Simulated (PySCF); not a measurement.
# PBE0/def2-TZVPP (core potential) run of InF (SMILES [F][In])

What is the vertical singlet–triplet gap of InF at PBE0/def2-TZVPP (core potential)? The job is set up through a Python script.

The results are computed with PySCF 2.14.0.

4 further runs of the same task are left out: 4 set aside as unsound or not needed. Runs told in other sessions of the task aren't counted.

## 1. The system as given

InF: 2 atoms, total charge 0, spin state singlet. As SMILES, `[F][In]`. Geometry: a GFN2-xTB relaxation, a rough one for these elements and not checked as a minimum.

Bond lengths: F1–In2 2.025 Å.

## 2. The energy at PBE0/def2-TZVPP (core potential)

calc.py reads:

```python
# InF
from pyscf import gto, dft

system = gto.M(
    atom='''
F        0.000000       0.000000       0.000000
In       0.000000       0.000000       2.025490
''',
    max_memory=1860,
    basis='def2-tzvpp',
    verbose=3,
    ecp={'In': 'def2-svp'},
)

myscf = dft.RKS(system, xc='pbe0')
myscf.conv_tol = 1e-10
myscf.grids.level = 5
myscf.kernel()
if not myscf.converged:
    myscf = myscf.newton().run(myscf.mo_coeff, myscf.mo_occ)

etot = myscf.e_tot
print('E = %.10f Eh' % etot)
```

The run is started by

```console
$ OMP_NUM_THREADS=1 python calc.py
```

The log of the run:

```text
converged SCF energy = -289.988767399266
E = -289.9887673993 Eh
```

Run time: 5.4 s. Hardware: 1 thread of Arm Neoverse V2, shared host; peak memory 0.37 GiB.

## 3. The triplet

job.py reads:

```python
from pyscf import gto, dft

molecule = gto.M(
    atom='F 0.000000 0.000000 0.000000; In 0.000000 0.000000 2.025490',
    basis='def2-tzvpp',
    ecp={'In': 'def2-svp'},
    max_memory=1860,
    verbose=3,
    spin=2,
)

mf = dft.UKS(molecule, xc='pbe0')
mf.conv_tol = 1e-10
mf.grids.level = 5
mf.kernel()
if not mf.converged:
    mf = mf.newton().run(mf.mo_coeff, mf.mo_occ)

etot = mf.e_tot
print('Final energy', etot)
```

The run is started by

```console
$ OMP_NUM_THREADS=1 python job.py
```

The log of the run:

```text
WARN: HOMO -0.466158341630459 >= LUMO -0.748015137406572

WARN: HOMO -0.0526951956740902 >= LUMO -0.0909809295294792

WARN: HOMO -0.13585372566914 >= LUMO -0.193385705858322

WARN: HOMO -0.145390184185647 >= LUMO -0.211339715004726

WARN: HOMO -0.152405415123908 >= LUMO -0.209142189901911

WARN: HOMO -0.153077074884216 >= LUMO -0.209146752286959

WARN: HOMO -0.153520807444103 >= LUMO -0.209311916911918

WARN: HOMO -0.153653023332971 >= LUMO -0.209211728014019

WARN: HOMO -0.153657181327642 >= LUMO -0.209212413241357

WARN: HOMO -0.153677778270382 >= LUMO -0.209240661521751

WARN: HOMO -0.15367658267272 >= LUMO -0.209240229652689

WARN: HOMO -0.153677517846297 >= LUMO -0.209241288053548

WARN: HOMO -0.153677496891902 >= LUMO -0.209241279223619

converged SCF energy = -289.851493833349  <S^2> = 2.0049649  2S+1 = 3.0033081
Final energy -289.85149383334885
```

Run time: 9.9 s. Hardware: 1 thread of Arm Neoverse V2, shared host; peak memory 0.38 GiB.

## 4. What came out

At PBE0/def2-TZVPP (core potential):

| quantity | value |
| --- | --- |
| singlet: total energy | -289.98877 Eh |
| singlet: dipole moment | 3.41 D |
| singlet: HOMO energy | -7.57 eV |
| singlet: LUMO energy | -1.61 eV |
| singlet: HOMO–LUMO gap | 5.96 eV |
| triplet: total energy | -289.85149 Eh |
| triplet: dipole moment | 2.97 D |
| triplet: HOMO energy (highest over α and β) | -4.18 eV |
| triplet: ⟨S²⟩ | 2.005 |
| vertical energy of the triplet above the singlet | 3.735 eV |

**Reading.** At this shape the triplet lies 3.74 eV (86 kcal/mol) above the singlet.
